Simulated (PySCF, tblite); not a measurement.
# C₄H₅Cl₂FGe: geometry, infrared bands and NMR shifts

Wanted: the infrared bands and NMR shifts of C₄H₅Cl₂FGe (`CC#[C][GeH2][C](F)(Cl)Cl`), by calculation.

The runs use tblite 0.8.0 and PySCF 2.14.0, with density-fitted response routines of our own; the level of theory stands in each step. All values are computed, except where a source is named. Atoms count from 0, in the outputs and in this text.

## (1) The molecule as given

13 atoms, charge 0, multiplicity 1; geometry from: force field or distance geometry start.

Bonds of the start (Å): C0–C1 1.47, C1–C2 1.19, C2–Ge3 1.90, Ge3–C4 1.93, C4–F5 1.39, C4–Cl6 1.78, C4–Cl7 1.79, C0–H8 1.11, C0–H9 1.10, C0–H10 1.11, Ge3–H11 1.56, Ge3–H12 1.55.

## (2) Optimising the geometry with GFN2-xTB

The job: settings as JSON, then the geometry in Å.

```
{"job": {"kind": "relax", "xc": "GFN2-xTB", "basis": "xTB"}, "charge": 0, "multiplicity": 1}
C      2.943400     0.366200     0.663100
C      1.543000    -0.048300     0.458600
C      0.414400    -0.403000     0.309900
Ge    -1.392400    -0.931800     0.040900
C     -2.342000     0.409100    -0.973100
F     -3.655300     0.010400    -1.167100
Cl    -2.311500     1.960400    -0.107000
Cl    -1.549800     0.616900    -2.559200
H      3.170500     0.386900     1.750100
H      3.610000    -0.346700     0.159800
H      3.073900     1.380900     0.234300
H     -2.083300    -1.116200     1.429000
H     -1.425400    -2.284400    -0.707500
```

The run is started by

```
$ OMP_NUM_THREADS=1 python probes_run.py task.json out
```

One launch serves the whole session: the jobs run in the order shown.

Standard output:

```text
step      E/eV     max force
  0    -729.07253    2.521
  1    -729.07840    4.635
  2    -729.21122    0.537
  3    -729.22668    0.427
  4    -729.23692    0.309
  5    -729.23960    0.157
  6    -729.24068    0.081
  7    -729.24106    0.055
  8    -729.24131    0.048
  9    -729.24148    0.035
 10    -729.24160    0.030
 11    -729.24167    0.027
 12    -729.24174    0.023
 13    -729.24179    0.025
 14    -729.24186    0.031
 15    -729.24194    0.032
 16    -729.24202    0.024
 17    -729.24209    0.021
 18    -729.24214    0.023
 19    -729.24221    0.024
 20    -729.24230    0.031
 21    -729.24241    0.031
 22    -729.24253    0.034
 23    -729.24266    0.034
 24    -729.24285    0.060
 25    -729.24318    0.098
 26    -729.24371    0.119
 27    -729.24429    0.094
 28    -729.24463    0.037
 29    -729.24476    0.029
 30    -729.24484    0.028
 31    -729.24494    0.035
 32    -729.24500    0.024
 33    -729.24503    0.009
```

The steps of the relaxation: (not every step is listed)

```csv
step,energy from step 0 (eV),largest force (eV/Å)
0,0.0000,2.5207
1,-0.0059,4.6347
2,-0.1387,0.5373
3,-0.1541,0.4270
4,-0.1644,0.3085
5,-0.1671,0.1567
6,-0.1681,0.0815
7,-0.1685,0.0554
8,-0.1688,0.0480
10,-0.1691,0.0300
12,-0.1692,0.0233
14,-0.1693,0.0314
16,-0.1695,0.0239
18,-0.1696,0.0226
20,-0.1698,0.0310
22,-0.1700,0.0341
24,-0.1703,0.0601
26,-0.1712,0.1192
28,-0.1721,0.0368
29,-0.1722,0.0295
30,-0.1723,0.0279
31,-0.1724,0.0354
32,-0.1725,0.0237
33,-0.1725,0.0087
```

Close pairs (by a distance rule), those that changed most:

```csv
bond,before (Å),after (Å),change (Å)
Ge3–C4,1.931,2.000,+0.069
Ge3–H11,1.561,1.497,-0.064
Ge3–H12,1.546,1.498,-0.049
C0–C1,1.475,1.442,-0.033
C4–F5,1.386,1.356,-0.030
C0–H8,1.111,1.089,-0.021
C2–Ge3,1.902,1.880,-0.021
C0–H10,1.109,1.089,-0.020
```

The next job starts from the end point, and lists it.

## (3) Harmonic vibrations with GFN2-xTB

The job: settings as JSON, then the geometry in Å.

```
{"job": {"kind": "ir", "xc": "GFN2-xTB", "basis": "xTB"}, "charge": 0, "multiplicity": 1}
C      2.882367     0.392889     0.633481
C      1.524947    -0.066058     0.471333
C      0.390463    -0.454422     0.334072
Ge    -1.384025    -1.032749     0.104214
C     -2.277653     0.406630    -0.959117
F     -3.582325     0.131511    -1.208396
Cl    -2.209766     1.927913    -0.061043
Cl    -1.458751     0.591679    -2.514320
H      3.135581     0.434983     1.692050
H      3.565947    -0.290557     0.131203
H      2.990376     1.387200     0.201889
H     -2.116631    -1.134783     1.406120
H     -1.464918    -2.293750    -0.699644
```

Standard output:

```text
mode    cm-1     km/mol
  1      -5.3      0.00
  2      23.8      0.00
  3      41.1      0.60
  4     101.9      0.28
  5     130.8      0.38
  6     146.0      4.13
  7     214.4     15.05
  8     246.7     17.38
  9     274.5      8.29
 10     312.2      0.30
 11     329.0      5.08
 12     334.5     20.26
 13     434.5     21.12
 14     452.5     68.35
 15     458.8      8.32
 16     581.7      4.96
 17     656.2    272.05
 18     705.9      4.27
 19     761.8     10.10
 20     791.7    144.18
 21    1011.5     12.00
 22    1012.7      5.86
 23    1015.7     88.85
 24    1077.5      0.45
 25    1378.2      8.30
 26    1437.9      8.71
 27    1438.5      9.37
 28    1995.3    163.00
 29    2046.0    370.70
 30    2301.1    204.22
 31    3012.6      9.14
 32    3013.4      9.85
 33    3017.5     11.35
```

Which atoms move in the most intense modes:

```csv
cm⁻¹,km/mol,atoms
434,21.1,"Ge3 30 %, C0 28 %, C1 15 %, C2 10 %"
452,68.3,"H12 39 %, H11 39 %"
656,272.1,"H11 47 %, H12 47 %"
792,144.2,"H11 45 %, H12 45 %"
1016,88.8,"C4 59 %, F5 29 %"
1995,163.0,"H12 52 %, H11 48 %"
2046,370.7,"H11 51 %, H12 47 %"
2301,204.2,"C1 54 %, C2 45 %"
```

## (4) NMR shieldings: PBE0/pcSseg-1

Same as in step 3 but for these lines:

```diff
@@ -1,2 +1,2 @@
-{"job": {"kind": "ir", "xc": "GFN2-xTB", "basis": "xTB"}, "charge": 0, "multiplicity": 1}
+{"job": {"kind": "nmr", "xc": "PBE0", "basis": "pcSseg-1"}, "charge": 0, "multiplicity": 1}
 C      2.882367     0.392889     0.633481
```

Level: GIAO PBE0/pcSseg-1 NMR shielding, non-relativistic, gas phase.

Standard output:

```text
coarse grid: 58432 points
cycle   1  E = -3251.3193449830  dE =  3.952e-01  |g| = 1.109e+00  |ddm| = 3.997e+00
cycle   2  E = -3251.1215980219  dE =  1.977e-01  |g| = 1.476e+00  |ddm| = 1.799e+00
cycle   3  E = -3251.4628493339  dE = -3.413e-01  |g| = 2.323e-01  |ddm| = 1.200e+00
cycle   4  E = -3251.4726679035  dE = -9.819e-03  |g| = 9.470e-02  |ddm| = 2.345e-01
cycle   5  E = -3251.4740223081  dE = -1.354e-03  |g| = 3.913e-02  |ddm| = 8.199e-02
cycle   6  E = -3251.4743895601  dE = -3.673e-04  |g| = 7.215e-03  |ddm| = 2.977e-02
cycle   7  E = -3251.4744002431  dE = -1.068e-05  |g| = 1.667e-03  |ddm| = 6.799e-03
cycle   8  E = -3251.4744007763  dE = -5.333e-07  |g| = 4.513e-04  |ddm| = 1.556e-03
final grid: 119832 points
cycle   9  E = -3251.4744070887  dE =  2.743e-08  |g| = 6.891e-04  |ddm| = 2.146e-03
cycle  10  E = -3251.4744069501  dE =  1.386e-07  |g| = 1.068e-03  |ddm| = 1.514e-03
cycle  11  E = -3251.4744071805  dE = -2.304e-07  |g| = 1.096e-04  |ddm| = 9.367e-04
cycle  12  E = -3251.4744071831  dE = -2.621e-09  |g| = 2.368e-05  |ddm| = 8.210e-05
cycle  13  E = -3251.4744071832  dE = -1.251e-10  |g| = 4.810e-06  |ddm| = 1.917e-05
converged SCF energy = -3251.4744071832

GIAO shielding tensors (ppm)
atom      isotropic    diamagn.    paramagn.     s11        s22        s33       span
  0 C      181.003     251.474     -70.471    172.091    172.238    198.678     26.587
  1 C       70.408     270.708    -200.300    -30.022    -29.053    270.299    300.322
  2 C      109.633     268.040    -158.408     24.067     33.228    271.602    247.535
  3 Ge    1481.664    2752.763   -1271.098   1430.692   1466.352   1547.950    117.258
  4 C       52.179     252.642    -200.463     39.704     40.860     75.974     36.270
  5 F      250.858     469.484    -218.625    167.480    271.691    313.404    145.924
  6 Cl     553.645    1146.442    -592.797    251.008    461.079    948.847    697.839
  7 Cl     554.583    1146.390    -591.807    252.304    462.433    949.011    696.707
  8 H       29.597      27.021       2.576     24.420     27.692     36.679     12.259
  9 H       29.583      27.091       2.492     24.408     27.721     36.621     12.213
 10 H       29.532      29.144       0.388     24.157     28.419     36.020     11.863
 11 H       27.086      27.442      -0.356     20.667     21.971     38.620     17.952
 12 H       27.081      27.427      -0.346     20.661     21.955     38.626     17.965
```

It took 64 s on 1 thread of Arm Neoverse N1, shared host; peak memory 0.86 GiB.

Shifts follow as δ = σ(reference) − σ, with reference shieldings (ppm) from runs at the same level and on the same kind of geometry: 1H TMS 31.72, 13C TMS 186.9, 19F CFCl3 170.9, 73Ge GeMe4 1331, 35Cl HCl 950. The references are single molecules in the gas phase, so shifts against H2O, NH3, PH3, H3PO4 or CFCl3 are not on the usual liquid scales and can be off by tens of ppm. Atoms listed in one row are averaged.

```csv
atoms,environment,σ (ppm),δ (ppm)
C4,fully substituted sp3 carbon bonded to 2 Cl and F and Ge,52.2,134.7
C1,alkyne carbon,70.4,116.5
C2,alkyne carbon,109.6,77.3
C0,propargylic methyl carbon,181.0,5.9
"H11, H12",hydrogen on a germanium bonded to 2 C,27.08,4.63
"H8, H9, H10",hydrogen on a propargylic methyl carbon,29.57,2.15
Ge3,"germanium bonded to 2 C, 2 H",1482,-151
F5,fluorine on an sp3 carbon,250.9,-79.9
"Cl6, Cl7",chlorine bonded to C,554,396
```

The run also stored atomic charges by several schemes (e):

```csv
atoms,Mulliken,IAO,Hirshfeld,ESP fit
C0,-0.15,-0.44,-0.09,-0.57
C1,-0.25,0.02,-0.02,0.33
C2,-0.35,-0.36,-0.19,-0.56
Ge3,0.62,0.69,0.34,0.56
C4,-0.09,0.05,0.07,-0.32
F5,-0.25,-0.26,-0.09,-0.02
"Cl6, Cl7",-0.02,-0.04,-0.05,0.03
```

Mayer bond orders: C0–C1 1.17, C1–C2 2.77, C2–Ge3 0.85, Ge3–C4 0.71, C4–F5 0.92, C4–Cl6 1.00, C4–Cl7 1.00.

## (5) Outcome

```
                                                                quantity                        value
                               strongest single infrared mode (GFN2-xTB)        2046 cm⁻¹, 371 km/mol
                                            zero-point energy (GFN2-xTB)                44.0 kcal/mol
                                  13C shifts against TMS (PBE0/pcSseg-1)  134.7, 116.5, 77.3, 5.9 ppm
  1H shifts against TMS (PBE0/pcSseg-1, means over atoms taken as alike)               4.63, 2.15 ppm
                               73Ge shifts against GeMe4 (PBE0/pcSseg-1)                     -151 ppm
                                19F shifts against CFCl3 (PBE0/pcSseg-1)                    -79.9 ppm
35Cl shifts against HCl (PBE0/pcSseg-1, means over atoms taken as alike)                      396 ppm
```

What this shows: Relaxing lowered the energy by 0.173 eV in 33 steps; the close pair that moved most is Ge3–C4, from 1.931 to 2.000 Å. The lowest mode is slightly imaginary (5i cm⁻¹), a soft motion within the noise of the Hessian, so the minimum is not strictly shown. The strongest single mode, at 2046 cm⁻¹, moves mainly H11 and H12. GFN2-xTB is a fitted tight-binding method: band positions and strengths are rough. Its intensities can rank the bands wrongly. C4 stands next to heavy halogen, whose spin-orbit shielding this run leaves out, so the computed shift lies too far downfield, most of all for carbon beside Br or I. At PBE0/pcSseg-1: Shielding is most anisotropic at Cl6, Cl7 (span 697 ppm, paramagnetic term -592 ppm). Spin-orbit coupling is left out, which matters for shieldings and couplings at and beside the heavy atoms.
